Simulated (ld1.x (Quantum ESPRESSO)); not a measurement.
# Probing ld1.x with odd inputs (Sn, TM), part 3 of 3

Aim: generate and test a potential, then make single odd or senseless changes to its input and see how the program answers each.

ld1.x (Quantum ESPRESSO) 7.5; LDA (PZ), scalar-relativistic. Earlier steps stand in the parts before.

## Step 4: Does it scatter like the atom?

Taken from the files of the generation run. The phase is arctan(r·u′/u) with u = r·R, unwrapped, with energies in Ry. A pole is an energy at which the radial function vanishes at the test radius. The pseudo phase is shifted by a multiple of π to meet the all-electron one at the reference energy. Levels narrower than the energy grid can be missing from the poles. The last column is the largest difference on the grid between −1 and +1 Ry.

| channel | radius (bohr) | reference (Ry) | poles AE | poles PS | window around the reference with phases within 0.05 rad (Ry) | largest difference near zero (rad) |
| --- | --- | --- | --- | --- | --- | --- |
| s | 1.86 | -9.85 | -9.76 | -9.76, 4.93 | below -1.1 | 0.099 |
| p | 1.86 | -6.61 | -6.42 | -6.42 | below 0.5 | 0.082 |
| d | 1.86 | -1.93 | -1.30 | -1.30 | below 3.5 | 0.003 |

Phases (rad) along the scan:

```
E (Ry)    s AE    s PS    p AE    p PS
-12.00   1.385   1.385   1.397   1.397
-11.52   1.376   1.376   1.393   1.393
-11.04   1.362   1.362   1.387   1.387
-10.56   1.333   1.333   1.381   1.381
-10.08   1.147   1.147   1.373   1.373
 -9.60  -1.664  -1.664   1.365   1.364
 -9.12  -1.730  -1.730   1.354   1.354
 -8.64  -1.752  -1.752   1.339   1.339
 -8.16  -1.767  -1.767   1.318   1.318
 -7.68  -1.780  -1.780   1.281   1.281
 -7.20  -1.792  -1.792   1.173   1.172
 -6.72  -1.805  -1.806  -0.851  -0.853
 -6.24  -1.819  -1.820  -1.645  -1.645
 -5.76  -1.835  -1.836  -1.724  -1.725
 -5.28  -1.853  -1.854  -1.761  -1.761
 -4.80  -1.875  -1.876  -1.787  -1.787
 -4.32  -1.901  -1.902  -1.809  -1.810
 -3.84  -1.932  -1.935  -1.832  -1.833
 -3.36  -1.973  -1.976  -1.856  -1.857
 -2.88  -2.026  -2.032  -1.883  -1.885
 -2.40  -2.101  -2.110  -1.916  -1.918
 -1.92  -2.209  -2.225  -1.957  -1.960
 -1.44  -2.379  -2.408  -2.009  -2.014
 -0.96  -2.658  -2.715  -2.080  -2.088
 -0.48  -3.095  -3.187  -2.181  -2.195
  0.00  -3.600  -3.694  -2.333  -2.359
  0.48  -3.980  -4.048  -2.579  -2.627
  0.96  -4.213  -4.261  -2.966  -3.047
  1.44  -4.358  -4.393  -3.454  -3.548
  1.92  -4.453  -4.481  -3.866  -3.939
  2.40  -4.519  -4.543  -4.131  -4.183
  2.88  -4.569  -4.590  -4.296  -4.334
  3.36  -4.608  -4.628  -4.404  -4.433
  3.84  -4.639  -4.658  -4.479  -4.503
  4.32  -4.666  -4.684  -4.534  -4.555
  4.80  -4.689  -4.707  -4.576  -4.595
```

## Step 5: Plane-wave convergence, by spherical Bessel functions

A separate test, outside the generator: the pseudo-atom's Hamiltonian at the reference potential is diagonalised in spherical Bessel functions j_l(qr) that vanish at 20 bohr, with q² up to the cutoff.

All-electron valence levels (Ry): 4p -6.6111, 5p -0.2964, 4d -1.9311, 4s -9.8521, 5s -0.8116. The lowest levels of each channel (Ry) by cutoff; the last column sums, over occupied levels, occupation times the distance from the level at 400 Ry. A positive value at high cutoff is not a bound level.

```
cutoff (Ry)     p #1     p #2     d #1     s #1     s #2    f #1  Σ f·Δε (mRy)
          8  -3.2634  -0.0914  -0.0560  -8.1263  -0.5710  0.1070       43224.1
         18  -5.7605  -0.2224  -0.6864  -8.4278  -0.6711  0.1070       20864.7
         35  -6.4361  -0.2916  -1.5905  -9.1596  -0.7309  0.1070        6046.5
         55  -6.4651  -0.2935  -1.9091  -9.7217  -0.8104  0.1070        1418.0
         90  -6.5880  -0.3004  -1.9308  -9.7855  -0.8268  0.1070         292.0
        140  -6.6063  -0.3025  -1.9311  -9.8387  -0.8313  0.1070          61.0
        230  -6.6110  -0.3027  -1.9311  -9.8500  -0.8333  0.1070           6.1
        400  -6.6112  -0.3027  -1.9311  -9.8522  -0.8335  0.1070           0.0
```

The sum stays within 10 mRy from 230 Ry and within 1 mRy only somewhere over 300 Ry. The sum leaves out empty levels, which can need more. Ghost test: no level below the all-electron spectrum of its channel (p, d, s, f tested).

## Step 6: Odd change: pseudo principal number of 4D raised by one

File Sn.in:

```
 &input
   title='Sn', zed=50., rel=1, dft='PZ', iswitch=3,
   config='[Kr] 4d10 5s1.75 5p2.25',
   nld=3, rlderiv=1.85, eminld=-12.0, emaxld=5.0, deld=0.04
 /
 &inputp
   pseudotype=2, tm=.true., lloc=0,
   nlcc=.false.,
   file_pseudopw='Sn.UPF', file_wfcaegen='ae.wfc', file_wfcncgen='nc.wfc', file_beta='beta', file_chi='chi'
 /
3
4P  2  1   6.00   0.00  0.90  0.90  0.0
4D  4  2  10.00   0.00  1.70  1.70  0.0
4S  1  0   2.00   0.00  0.95  0.95  0.0
 &test
   configts(1)='4s2 4p6 4d10 5s1.75 5p2.25'
 /
```

Launch:

```console
$ ld1.x < Sn.in > Sn.out
```

What the program wrote to Sn.out (without the banner and most projector matrices):

```text
[... the first 28 lines are left out ...]

     atomic number is 50.00   valence charge is 22.00
     dft =PZ   lsd =0 sic =0 latt =0  beta=0.20 tr2=1.0E-14
     mesh =1243 r(mesh) = 100.78374 xmin = -7.00 dx = 0.01250

     n l     nl             e AE (Ry)        e PS (Ry)    De AE-PS (Ry)
     1 0     4S   1( 2.00)       -9.85212       -9.85229        0.00017
     2 1     4P   1( 6.00)       -6.61106       -6.61124        0.00018
     3 2     4D   1(10.00)       -1.93112       -1.93113        0.00001
     2 0     5S   1( 1.75)       -0.81159       -0.83352        0.02194  !
     3 1     5P   1( 2.25)       -0.29639       -0.30273        0.00634  !

     eps = 4.0E-15  iter = 17

     Etot =  -12343.603657 Ry,   -6171.801828 Ha, -167943.283386 eV
     Etotps =  -425.758688 Ry,    -212.879344 Ha,   -5792.742059 eV

     Ekin =     153.723686 Ry,      76.861843 Ha,    2091.517299 eV
     Encl =    -886.187088 Ry,    -443.093544 Ha,  -12057.189567 eV
     Ehrt =     355.895140 Ry,     177.947570 Ha,    4842.200065 eV
     Ecxc =     -34.782088 Ry,     -17.391044 Ha,    -473.234422 eV
     Epseu=     -14.408339 Ry,      -7.204169 Ha,    -196.035436 eV

     ---------------------- End of pseudopotential test ----------------------
```

Wall time 0.62 s (1 thread, shared host).

The program runs through. The occupied levels of its test differ from the all-electron ones by at most 0.02194 Ry, against 0.02194 Ry before the change. The energy of the pseudo-atom is unchanged too, so the change had no effect.

## Step 7: Odd change: mesh step dx=0.006

File Sn.in:

```
 &input
   title='Sn', zed=50., rel=1, dft='PZ', iswitch=3, dx=0.006,
   config='[Kr] 4d10 5s1.75 5p2.25',
   nld=3, rlderiv=1.85, eminld=-12.0, emaxld=5.0, deld=0.04
 /
 &inputp
   pseudotype=2, tm=.true., lloc=0,
   nlcc=.false.,
   file_pseudopw='Sn.UPF', file_wfcaegen='ae.wfc', file_wfcncgen='nc.wfc', file_beta='beta', file_chi='chi'
 /
3
4P  2  1   6.00   0.00  0.90  0.90  0.0
4D  3  2  10.00   0.00  1.70  1.70  0.0
4S  1  0   2.00   0.00  0.95  0.95  0.0
 &test
   configts(1)='4s2 4p6 4d10 5s1.75 5p2.25'
 /
```

Launch:

```console
$ ld1.x < Sn.in > Sn.out
```

What the program wrote to Sn.out (without the banner and most projector matrices):

```text
[... the first 59 lines are left out ...]
     ------------------- End of pseudopotential generation -------------------

     [... the all-electron block is printed once more ...]


     Computing logarithmic derivative in   1.85333
     Computing logarithmic derivative in   1.85333
     Computing the partial wave expansion
       no projector for channel:   0
     R is outside the sphere for l=    1 j= 0.00
     R is outside the sphere for l=    2 j= 0.00

     ---------------------- Testing the pseudopotential ----------------------

     Sn
     scalar relativistic calculation

     atomic number is 50.00   valence charge is 22.00
     dft =PZ   lsd =0 sic =0 latt =0  beta=0.20 tr2=1.0E-14
     mesh =2587 r(mesh) =  99.88075 xmin = -7.00 dx = 0.00600

     n l     nl             e AE (Ry)        e PS (Ry)    De AE-PS (Ry)
     1 0     4S   1( 2.00)       -9.85212       -9.85228        0.00016
     2 1     4P   1( 6.00)       -6.61106       -6.61124        0.00018
     3 2     4D   1(10.00)       -1.93112       -1.93113        0.00001
     2 0     5S   1( 1.75)       -0.81159       -0.83498        0.02339  !
     3 1     5P   1( 2.25)       -0.29639       -0.30297        0.00657  !

     eps = 3.3E-15  iter = 17

     Etot =  -12343.603657 Ry,   -6171.801829 Ha, -167943.283394 eV
     Etotps =  -425.850453 Ry,    -212.925227 Ha,   -5793.990587 eV

     Ekin =     153.716947 Ry,      76.858474 Ha,    2091.425609 eV
     Encl =    -886.268687 Ry,    -443.134344 Ha,  -12058.299783 eV
     Ehrt =     355.985023 Ry,     177.992511 Ha,    4843.422979 eV
     Ecxc =     -34.785687 Ry,     -17.392843 Ha,    -473.283377 eV
     Epseu=     -14.498050 Ry,      -7.249025 Ha,    -197.256014 eV

     ---------------------- End of pseudopotential test ----------------------
```

It took 1.3 s on 1 thread, shared host.

The program runs through. The occupied levels of its test differ from the all-electron ones by at most 0.02339 Ry, against 0.02194 Ry before the change. Levels of the reference alone can't show what the change does to scattering or transferability.

## Step 8: Changed on purpose: valence charge typed as zval=4.0

File Sn.in:

```
 &input
   title='Sn', zed=50., rel=1, dft='PZ', iswitch=3,
   config='[Kr] 4d10 5s1.75 5p2.25',
   nld=3, rlderiv=1.85, eminld=-12.0, emaxld=5.0, deld=0.04
 /
 &inputp
   pseudotype=2, zval=4.0, tm=.true., lloc=0,
   nlcc=.false.,
   file_pseudopw='Sn.UPF', file_wfcaegen='ae.wfc', file_wfcncgen='nc.wfc', file_beta='beta', file_chi='chi'
 /
3
4P  2  1   6.00   0.00  0.90  0.90  0.0
4D  3  2  10.00   0.00  1.70  1.70  0.0
4S  1  0   2.00   0.00  0.95  0.95  0.0
 &test
   configts(1)='4s2 4p6 4d10 5s1.75 5p2.25'
 /
```

Launch:

```console
$ ld1.x < Sn.in > Sn.out
```

What the program wrote to Sn.out (without the banner and most projector matrices):

```text
     Program LD1 v.7.5

 %%%%%%%%%%%%%%%%%%%%%%%%%%%%%%%%%%%%%%%%%%%%%%%%%%%%%%%%%%%%%%%%%%%%%%%%%%%%%%
     Error in routine ld1_readin (1):
     supplied (  4.00) and calculated ( 22.00) valence charge do not match
 %%%%%%%%%%%%%%%%%%%%%%%%%%%%%%%%%%%%%%%%%%%%%%%%%%%%%%%%%%%%%%%%%%%%%%%%%%%%%%

     stopping ...
```

It took 0.02 s on 1 thread, shared host.

The program refuses the input: "ld1_readin: supplied (  4.00) and calculated ( 22.00) valence charge do not match".

## Step 9: How each run ended

This closing draws on all 3 parts.

The unchanged input:

| quantity | value |
| --- | --- |
| cutoffs for 10 and 1 mRy, occupied levels | 230 Ry and over 300 Ry |
| bound ghosts | none found |
| largest miss of a reference level | 299 meV (5s) |
| largest test error (AE − PS), unpolarised tests | -809 meV, for 4s2 4p6 4d10 5s1 5p0 |
| largest phase difference near zero energy, channels read | 0.099 rad |

| odd change | end |
| --- | --- |
| pseudo principal number of 4D raised by one | ran through |
| mesh step dx=0.006 | ran through |
| valence charge typed as zval=4.0 | refused |

The unchanged input by itself. Already in the reference configuration the 5s level is off by 299 meV; it has no partial wave or projector of its own. The worst unpolarised test, 4s2 4p6 4d10 5s1 5p0, is off by 809 meV on 51.1 eV; by total energies transferability rates as poor. That test lies far up in energy; among those under 40 eV, nearer to bonding, the largest error is 297 meV. Freezing the core alone would shift it much less, so the error comes from the pseudisation. By its cutoff, 230 Ry for the looser tolerance, it is very hard. The tighter tolerance needs over 300 Ry, and converged work needs a cutoff nearer that. The slowest occupied level is 4s: taken alone it needs 300 Ry to come within 1 mRy, against 230 Ry for 4p. The Bessel-basis test finds no level below the valence levels.

2 of the 3 changed inputs ran to the end; their files were not put through the further tests.
